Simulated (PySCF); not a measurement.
# IrBr6−: ligand-field states, part 3 of 3

PySCF 2.14.0. Atoms count from 0.

## 8. Ligand-field states: state-averaged CASSCF (polar angle and twist at [49.1, 0]°) in water

What the job is given:

```
{"job": {"kind": "lf", "basis": {"metal": "x2c-TZVPall", "ligand": "x2c-SVPall"}, "nevpt": true, "solvent": "water", "reuse": true}, "charge": -1, "metal": "Ir", "open_shell": "d4"}
Ir     0.000000     0.000000     0.000000
Br     1.836724     0.000000     1.591020
Br    -0.918362     1.590650     1.591020
Br    -0.918362    -1.590650     1.591020
Br     1.836724     0.000000    -1.591020
Br    -0.918362     1.590650    -1.591020
Br    -0.918362    -1.590650    -1.591020
```

With the program's defaults for keys left out, this is: state-averaged CASSCF of the metal d shell, SC-NEVPT2 on the averaged canonical orbitals, state-interaction spin-orbit coupling.

The program printed:

```text
basis functions 273, electrons 288, active (4e, 5o)
start from the orbitals of the previous structure
stage 1: DIIS on the effective Fock matrix, level shift 0.30
cycle   1  E = -33446.4591845805  dE = -3.345e+04  max|g| = 4.429e+01
cycle   2  E = -33449.4503654680  dE = -2.991e+00  max|g| = 3.808e-01
cycle   3  E = -33450.3772247994  dE = -9.269e-01  max|g| = 3.152e-01
cycle   4  E = -33449.1162106064  dE =  1.261e+00  max|g| = 2.870e-01
cycle   5  E = -33449.1471572551  dE = -3.095e-02  max|g| = 4.188e-01
cycle   6  E = -33449.4636493912  dE = -3.165e-01  max|g| = 4.064e-01
cycle   7  E = -33449.6752131172  dE = -2.116e-01  max|g| = 5.537e-01
cycle   8  E = -33449.7252621484  dE = -5.005e-02  max|g| = 6.059e-01
cycle   9  E = -33449.6902381153  dE =  3.502e-02  max|g| = 6.389e-01
cycle  10  E = -33449.6285133111  dE =  6.172e-02  max|g| = 6.837e-01
cycle  11  E = -33449.5780912952  dE =  5.042e-02  max|g| = 7.119e-01
cycle  12  E = -33449.6366439852  dE = -5.855e-02  max|g| = 6.726e-01
cycle  13  E = -33449.8076476889  dE = -1.710e-01  max|g| = 5.550e-01
cycle  14  E = -33450.0927535630  dE = -2.851e-01  max|g| = 2.706e-01
cycle  15  E = -33450.1891665829  dE = -9.641e-02  max|g| = 1.361e-01
stage 2: quasi-Newton rotations from the point of smallest gradient
cycle  17  E = -33450.2286744924  dE = -3.951e-02  max|g| = 9.714e-02
cycle  18  E = -33450.2732463186  dE = -4.457e-02  max|g| = 9.985e-02
cycle  20  E = -33450.3007014314  dE = -2.746e-02  max|g| = 1.424e-01
cycle  21  E = -33450.3711503342  dE = -7.045e-02  max|g| = 8.233e-02
cycle  22  E = -33450.4127915686  dE = -4.164e-02  max|g| = 5.185e-02
cycle  24  E = -33450.4389009441  dE = -2.611e-02  max|g| = 7.721e-02
cycle  25  E = -33450.4754329122  dE = -3.653e-02  max|g| = 8.945e-02
cycle  28  E = -33450.4873963129  dE = -1.196e-02  max|g| = 4.421e-02
cycle  29  E = -33450.5151038555  dE = -2.771e-02  max|g| = 4.879e-02
cycle  30  E = -33450.5224484057  dE = -7.345e-03  max|g| = 4.219e-02
cycle  31  E = -33450.5250720834  dE = -2.624e-03  max|g| = 1.098e-02
cycle  32  E = -33450.5256134440  dE = -5.414e-04  max|g| = 2.319e-03
cycle  33  E = -33450.5256767844  dE = -6.334e-05  max|g| = 1.499e-03
cycle  34  E = -33450.5256876083  dE = -1.082e-05  max|g| = 8.722e-04
cycle  35  E = -33450.5256901110  dE = -2.503e-06  max|g| = 2.604e-04
cycle  36  E = -33450.5256903734  dE = -2.625e-07  max|g| = 1.726e-04
cycle  37  E = -33450.5256904468  dE = -7.339e-08  max|g| = 6.290e-05
cycle  38  E = -33450.5256904594  dE = -1.257e-08  max|g| = 3.741e-05
cycle  39  E = -33450.5256904629  dE = -3.463e-09  max|g| = 2.491e-05
cycle  40  E = -33450.5256904637  dE = -8.731e-10  max|g| = 8.332e-06
converged average energy = -33450.5256904637

 mult deg   label        CASSCF/cm-1   NEVPT2/cm-1
   3   1   3A2'                0.0           0.0
   1   2   1E'              2725.0        2582.6
   1   1   1A1'             3933.7        4340.0
   3   2   3E'              6712.6       16706.1
   3   1   3A1''           20480.0       18997.5
   3   1   3A2''           18245.9       19524.8
   3   2   3E''            20293.4       21619.0
   1   2   1E'             13322.7       22193.0
   1   2   1E''            25578.6       24619.0
   1   1   1A1''           24832.1       25599.4
   5   2   5E''            15380.6       26460.2
   1   1   1A2''           26475.3       29388.7
   3   2   3E''            22916.0       32189.1
   1   1   1A2''           32750.4       32376.8
   3   2   3E''            26035.0       33229.1
   3   1   3A1''           25491.8       33867.3
   3   1   3A2''           25782.6       33910.3
   1   2   1E''            26876.3       34021.5
   3   2   3E''            27427.4       35028.8
   1   1   1A1''           30286.3       35543.0
   3   2   3E''            29400.3       35572.0
   1   2   1E''            30757.1       36006.4
   1   2   1E''            36135.4       40307.5
   1   1   1A1'            31529.0       40336.9
   3   1   3A2'            41824.7       41999.3
   5   2   5E'             34035.4       44366.8
   1   1   1F              49330.6       48497.9
   1   1   1F              49332.7       48498.0
   1   2   1E'             47267.5       49233.0
   3   1   3A2''           40798.3       49931.0
   1   1   1A1'            50879.8       50273.9
   3   2   3E'             42171.7       50429.8
   3   2   3E'             44421.4       50512.5
   3   2   3E''            42379.6       50519.4
   3   1   3A2'            46972.9       50618.3
   3   1   3A1'            46984.3       50853.8
   3   2   3E'             48371.6       51159.5
   3   1   3A1''           42623.6       51194.0
   1   1   1A1''           44879.1       51908.2
   1   2   1E'             52559.3       53767.4
   1   1   1A2''           49752.2       53908.6
   1   2   1E''            50122.6       55341.5
   3   2   3E'             53231.0       55816.4
   1   1   1A2'            53689.1       56065.1
   1   1   1A1'            59704.7       58409.5
   5   1   5A1'            45673.8       58730.3
   1   2   1E'             58431.5       59852.1
   1   1   1A1'            57841.6       60511.1
   3   2   3E'             55274.9       62680.5
   3   2   3E'             60942.3       64717.4
   3   1   3A2'            59113.3       64840.5
   3   1   3A1'            59730.3       65268.9
   1   1   1A2'            60649.7       65910.1
   1   2   1E'             68267.4       67521.1
   1   2   1E'             65405.4       67715.5
   1   1   1A1'            67621.5       67799.3
   3   1   3A2'            67674.2       68252.6
   3   2   3E''            70877.8       69022.9
   1   2   1E'             70158.3       69613.3
   1   2   1E''            73794.2       71567.0

spin-orbit levels / cm-1
      0.00  x1  3A2' 0.75 1A1' 0.21
   1824.25  x1  3A2' 0.97
   1824.26  x1  3A2' 0.97
   4330.60  x1  1E' 0.97
   4330.86  x1  1E' 0.97
   7920.88  x1  1A1' 0.75 3A2' 0.22
  16908.36  x1  3E' 0.95
  16920.95  x1  3E' 0.95
  18124.07  x1  3E' 0.87 1E' 0.07
  18124.67  x1  3E' 0.87 1E' 0.07
  18844.57  x1  3A1'' 0.53 3A2'' 0.44
  18844.63  x1  3A1'' 0.53 3A2'' 0.44
  20299.26  x1  3E' 0.97
  20299.28  x1  3E' 0.97
  21119.92  x1  3A1'' 0.98
  21608.27  x1  3A2'' 0.97
  22286.65  x1  3E'' 0.73 1E'' 0.24
  22287.99  x1  3E'' 0.73 1E'' 0.24
  23042.73  x1  3E'' 0.97
  23128.16  x1  3E'' 0.93
  24038.43  x1  3A2'' 0.27 3E'' 0.26 3A1'' 0.26
  24048.69  x1  3A2'' 0.30 3A1'' 0.27 3E'' 0.23
  24081.81  x1  3E'' 0.35 3A2'' 0.23 1E' 0.21
  24091.20  x1  3E'' 0.32 3A2'' 0.25 1E' 0.20
  24863.57  x1  1E' 0.52 3E'' 0.41 3E' 0.04
  24863.62  x1  1E' 0.52 3E'' 0.41 3E' 0.04
  27382.22  x1  5E'' 0.86 3E'' 0.05 3E'' 0.04
  27412.82  x1  5E'' 0.84 3E'' 0.05 3E'' 0.04
  27548.57  x1  5E'' 0.63 1E'' 0.15 3E'' 0.08
  27549.71  x1  5E'' 0.63 1E'' 0.15 3E'' 0.08
```

Run time: 3.5 min. Hardware: 1 thread of Intel Xeon Platinum 8488C, shared host; peak memory 0.62 GiB.

Warnings kept with the result: an active orbital is not mainly the metal shell.

An active orbital is only 44 % metal, under the run's own bar for a metal shell, so levels, ζ, ground spin and magnetism of this run may not be those of the metal's shell and are not read here.

## 9. Outcome

The summary covers parts 1 to 3.

```
           quantity                          value
ligand-field states  no level gives a usable value
```

Steps 2, 3, 4, 5, 6, 7, 8 are set aside: its active space failed the test for the metal's shell.
